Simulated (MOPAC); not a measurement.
**PM6 run of C3H10BN (SMILES CC(C)BN)**

Aim: the vertical ionisation energy of C3H10BN at PM6, from 2 runs. 

The results are computed with MOPAC 23.2.5.

1 further run of the same task is left out (set aside as unsound or not needed).

**1. The structure to begin with**

The species is C3H10BN (15 atoms), meant as a singlet with charge 0. As SMILES, `CC(C)BN`. Geometry: optimised at PM6. This is one conformer, not always the lowest.

Bond lengths: C1–C2 1.524 Å, C2–C3 1.524 Å, C2–B4 1.597 Å, B4–N5 1.398 Å, C1–H6 1.097 Å, C1–H7 1.096 Å, C1–H8 1.096 Å, C2–H9 1.111 Å, C3–H10 1.096 Å, C3–H11 1.096 Å, C3–H12 1.097 Å, B4–H13 1.190 Å, N5–H14 0.996 Å, N5–H15 0.997 Å. Some angles: C1–C2–C3 113.0°, C1–C2–B4 106.7°, C3–C2–B4 106.7°, C2–B4–N5 120.2°, C1–C2–H9 109.6°, C3–C2–H9 109.6°, B4–C2–H9 111.2°, C2–C1–H6 111.8°, C2–C1–H7 111.4°, C2–C1–H8 111.6°.

**2. The harmonic vibrations at PM6**

Input file c3h10bn.mop:

```
PM6 THERMO(298,398,100) FORCE THREADS=1 AUX(PRECISION=6)
job C3H10BN

C     -0.805983 1    -1.396329 1    -0.344611 1
C      0.194016 1    -0.383117 1     0.198814 1
C      1.492617 1    -0.343643 1    -0.597421 1
B     -0.482083 1     1.055975 1     0.046468 1
N     -0.717267 1     1.844839 1     1.176284 1
H     -1.062504 1    -1.194971 1    -1.392061 1
H     -0.404111 1    -2.415476 1    -0.303854 1
H     -1.739610 1    -1.389504 1     0.228868 1
H      0.416371 1    -0.612899 1     1.262786 1
H      2.185019 1     0.408509 1    -0.203190 1
H      2.008282 1    -1.310665 1    -0.568601 1
H      1.316422 1    -0.106129 1    -1.653844 1
H     -0.787262 1     1.459193 1    -1.030808 1
H     -1.136151 1     2.746946 1     1.122075 1
H     -0.481195 1     1.554778 1     2.099950 1
```

Launch:

```bash
$ mopac c3h10bn.mop
```

c3h10bn.out:

```text
MOPAC v23.2.5
PM6 CALCULATION RESULTS
[...]
           Empirical Formula: C3 H10 N B  =    15 atoms
      MOLECULAR POINT GROUP   :   Cs
[...]
 DIPOLE           X         Y         Z       TOTAL
 POINT-CHG.     0.585    -0.881     0.241     1.084
 HYBRID         0.321    -0.482    -0.267     0.638
 SUM            0.906    -1.363    -0.026     1.636
          GRADIENT NORM =   0.03697
[...]
          ZERO POINT ENERGY      77.040 KCAL/MOL
[...]
 FREQUENCY            31.18         C  2 -- C  3         +12.3% (999.0%)      0.0%
[...]
 FREQUENCY           138.43         C  3 -- H 11         +16.8% (284.2%)      0.2%
[...]
 FREQUENCY          2789.12         C  1 -- H  6         +17.4% ( 40.2%)     95.9%
[...]
 FREQUENCY          2833.37         N  5 -- H 15         +55.3% ( 76.1%)     98.5%
[...]
 FREQUENCY          2852.93         N  5 -- H 14         +56.7% ( 74.5%)     97.8%
[...]
 FREQUENCY          2910.73         B  4 -- H 13         +96.2% ( 99.3%)    100.0%
[...]
   TEMP. (K)   PARTITION FUNCTION   H.O.F.    ENTHALPY  HEAT CAPACITY ENTROPY
                                   KCAL/MOL   CAL/MOLE    CAL/K/MOL  CAL/K/MOL
 298.00  VIB.     0.9195D+02                  2846.2712    19.4875    18.5359
         ROT.     0.1097D+06                   888.2803     2.9808    26.0435
         INT.     0.1009D+08                  3734.5515    22.4683    44.5794
         TRA.     0.5775D+27                  1480.4672     4.9680    38.6919
         TOT.                      -42.159    5215.0187    27.4363    83.2713
 298.00  VIB.     0.9195D+02                  2846.2712    19.4875    18.5359
         ROT.     0.1097D+06                   888.2803     2.9808    26.0435
[...]
           FORCE CONSTANT IN CARTESIAN COORDINATES (Millidynes/A)
    ATOM   CHEMICAL       X               Y               Z
   NUMBER   SYMBOL  FORCE CONSTANT  FORCE CONSTANT  FORCE CONSTANT
      1       C        7.117958        6.355943        6.206520
      2       C        7.336505        7.182744        6.960658
      3       C        6.512820        6.961131        6.206469
      4       B        4.068613        6.924541        7.754400
      5       N        3.613446        7.330995        7.395456
      6       H        1.245235        1.395747        2.764137
      7       H        1.204419        1.243701        2.921269
      8       H        1.226641        3.629395        0.534513
      9       H        1.168723        1.629501        2.746434
     10       H        4.156030        0.700127        0.534392
[...]
 * JOB ENDED NORMALLY *
[...]
```

It took 0.1 s on 1 thread of Intel Xeon 6975P-C (Granite Rapids), shared host.

**3. The doublet cation: the energy at PM6**

Input file run.mop:

```
PM6 UHF 1SCF DOUBLET DISP CHARGE=1 AUX(PRECISION=6) T=10M THREADS=1
PM6 energy

C     -0.805983 +1    -1.396329 +1    -0.344611 +1
C      0.194016 +1    -0.383117 +1     0.198814 +1
C      1.492617 +1    -0.343643 +1    -0.597421 +1
B     -0.482083 +1     1.055975 +1     0.046468 +1
N     -0.717267 +1     1.844839 +1     1.176284 +1
H     -1.062504 +1    -1.194971 +1    -1.392061 +1
H     -0.404111 +1    -2.415476 +1    -0.303854 +1
H     -1.739610 +1    -1.389504 +1     0.228868 +1
H      0.416371 +1    -0.612899 +1     1.262786 +1
H      2.185019 +1     0.408509 +1    -0.203190 +1
H      2.008282 +1    -1.310665 +1    -0.568601 +1
H      1.316422 +1    -0.106129 +1    -1.653844 +1
H     -0.787262 +1     1.459193 +1    -1.030808 +1
H     -1.136151 +1     2.746946 +1     1.122075 +1
H     -0.481195 +1     1.554778 +1     2.099950 +1
```

Launch:

```bash
$ mopac run.mop
```

run.out:

```text
MOPAC v23.2.5
PM6 CALCULATION RESULTS
[...]
           Empirical Formula: C3 H10 N B  =    15 atoms
      MOLECULAR POINT GROUP   :   Cs
[...]
     SCF FIELD WAS ACHIEVED
[...]
                              SUM =        178.11160 KCAL/MOL = FINAL HEAT OF FORMATION
          TOTAL ENERGY            =       -730.44849 EV
          ELECTRONIC ENERGY       =      -3023.38875 EV
          CORE-CORE REPULSION     =       2292.94026 EV
          COSMO AREA              =        127.78 SQUARE ANGSTROMS
          COSMO VOLUME            =        116.18 CUBIC ANGSTROMS
          IONIZATION POTENTIAL    =         16.093604 EV
          ALPHA SOMO LUMO (EV)    =        -16.094 -4.093
          BETA  SOMO LUMO (EV)    =        -16.124 -9.176
          NO. OF ALPHA ELECTRONS  =         15
          NO. OF BETA  ELECTRONS  =         14
          MOLECULAR WEIGHT        =         70.9287         POINT GROUP:  Cs
[...]
                             CARTESIAN COORDINATES
   1    C       -0.805983000    -1.396329000    -0.344611000
   2    C        0.194016000    -0.383117000     0.198814000
   3    C        1.492617000    -0.343643000    -0.597421000
   4    B       -0.482083000     1.055975000     0.046468000
   5    N       -0.717267000     1.844839000     1.176284000
   6    H       -1.062504000    -1.194971000    -1.392061000
   7    H       -0.404111000    -2.415476000    -0.303854000
   8    H       -1.739610000    -1.389504000     0.228868000
   9    H        0.416371000    -0.612899000     1.262786000
  10    H        2.185019000     0.408509000    -0.203190000
  11    H        2.008282000    -1.310665000    -0.568601000
  12    H        1.316422000    -0.106129000    -1.653844000
  13    H       -0.787262000     1.459193000    -1.030808000
[...]
              NET ATOMIC CHARGES AND DIPOLE CONTRIBUTIONS
  ATOM NO.   TYPE          CHARGE      No. of ELECS.   s-Pop       p-Pop
    1          C          -0.504963        4.5050     1.09610     3.40886
    2          C           0.013273        3.9867     1.14217     2.84456
    3          C          -0.504954        4.5050     1.09611     3.40885
    4          B           0.286500        2.7135     1.05874     1.65476
    5          N          -0.458604        5.4586     1.45224     4.00637
    6          H           0.204455        0.7955     0.79555
    7          H           0.233638        0.7664     0.76636
    8          H           0.194587        0.8054     0.80541
    9          H           0.197246        0.8028     0.80275
   10          H           0.194580        0.8054     0.80542
   11          H           0.233661        0.7663     0.76634
   12          H           0.204457        0.7955     0.79554
[...]
 DIPOLE           X         Y         Z       TOTAL
 POINT-CHG.    -0.354     0.776     0.013     0.853
 HYBRID         0.126    -0.053     0.912     0.923
 SUM           -0.228     0.723     0.925     1.196
[...]
                    (S**2)  =    0.755334
[...]
 * JOB ENDED NORMALLY *
[...]
```

Run time: 0.04 s. Hardware: 1 thread of Intel Xeon 6975P-C (Granite Rapids), shared host.

**4. Results**

Level: PM6.

| quantity | value |
| --- | --- |
| run 2, PM6: heat of formation | -42.2 kcal/mol |
| run 2, PM6: lowest harmonic wavenumber | 31 cm⁻¹ |
| run 2, PM6: highest harmonic wavenumber | 2911 cm⁻¹ |
| run 2, PM6: zero-point energy | 322.3 kJ/mol |
| doublet cation: total energy | -26.84349 Eh |
| doublet cation: HOMO energy (over α and β) | -16.09 eV |
| doublet cation: LUMO energy (over α and β) | -9.18 eV |
| doublet cation: heat of formation | 178.1 kcal/mol |
| doublet cation: ⟨S²⟩ | 0.755 |
| vertical ionisation energy (to the doublet cation) | 9.552 eV |

Removing an electron at fixed nuclei costs 9.55 eV (922 kJ/mol). All 39 modes (run 2, PM6) are real, so the shape is a minimum at this level.
